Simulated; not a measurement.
This script for energies of removing a hydrogen of C3H6O2, SMILES CC(O)C=O with the program through its Python package holds a mistake.

`c3h6o2_bde.py`:
```python
# -*- coding: utf-8 -*-
"""Cost of removing each kind of hydrogen from C3H6O2, fragments frozen."""

import dft as az

BASIS_SET = "def2-TZVP"
XC = "pbe"
DISPERSION = "d3bj"
ECUT = 500


def energy_of(molecule, charge=0, unpaired=0):
    calc = (
        molecule.calculation()
        .basis(gaussian=BASIS_SET)
        .functional(XC, dispersion=DISPERSION)
        .basis(ECUT)
    )
    if charge:
        calc = calc.charge(charge)
    if unpaired:
        calc = calc.spin("collinear", total=unpaired)
    return calc.run().report["free_energy_ev"]

def without(molecule, index):
    rest = az.Crystal.molecule()
    for i, site in enumerate(molecule.cartesian_sites):
        if i != index:
            rest = rest.atom(site.symbol, site.position_ang)
    return rest

molecule = (
    az.Crystal.molecule()
    .atom("C", [-1.0693, 0.0959, 0.6596])
    .atom("C", [0.3255, -0.1488, 0.292])
    .atom("O", [1.0834, 0.9912, 0.6102])
    .atom("C", [0.5266, -0.4819, -1.1868])
    .atom("O", [1.3097, -0.0016, -1.9305])
    .atom("H", [-1.2121, 0.4057, 1.7087])
    .atom("H", [-1.4679, 1.0039, 0.0879])
    .atom("H", [-1.7229, -0.6999, 0.4222])
    .atom("H", [0.7016, -0.9844, 0.9098])
    .atom("H", [1.8361, 1.0326, -0.0168])
    .atom("H", [-0.2454, -1.2696, -1.5358])
)

whole = energy_of(molecule, 0)
hydrogen = energy_of(az.Crystal.molecule().atom("H", (0, 0, 0)), 0, 1)
print(f"E(molecule) = {whole:.5f} eV, E(H) = {hydrogen:.5f} eV")
for index in [7, 8, 9]:
    radical = energy_of(without(molecule, index), 0, 1)
    print(f"H{index}: homolysis {(radical + hydrogen - whole):.3f} eV")
```

Running `python c3h6o2_bde.py` prints:
```text
Traceback (most recent call last):
  File "c3h6o2_bde.py", line 47, in <module>
    whole = energy_of(molecule, 0)
  File "c3h6o2_bde.py", line 23, in energy_of
    return calc.run().report["free_energy_ev"]
           ~~~~~~~~^^
  ...
dft.RefusalError: invalid value for `basis.gaussian`: such a run doesn't read basis.ecutwfc; remove what it names
```
(Library frames cut from the traceback.)

Why does it end like this?

The fault: a plane-wave cutoff beside a Gaussian basis. Mended:

```diff
--- before
+++ after
@@ -8,3 +8,2 @@
 DISPERSION = "d3bj"
-ECUT = 500
 
@@ -16,3 +15,2 @@
         .functional(XC, dispersion=DISPERSION)
-        .basis(ECUT)
     )
```

With that change:

```console
$ python c3h6o2_bde.py
E(molecule) = -7296.83610 eV, E(H) = -13.59523 eV
H7: homolysis 4.959 eV
H8: homolysis 3.863 eV
H9: homolysis 4.859 eV
```

Caveats:
- Total energies depend on the basis set; only differences at equal settings carry meaning.
- The geometry is a force-field or estimated start, not a minimum of this method, and the basis set is short of its limit. All parts are taken at fixed geometry, without zero-point energy.
- It ran for 43 s on 1 thread of Arm Neoverse V2, on a shared host, peak memory 0.5 GiB.
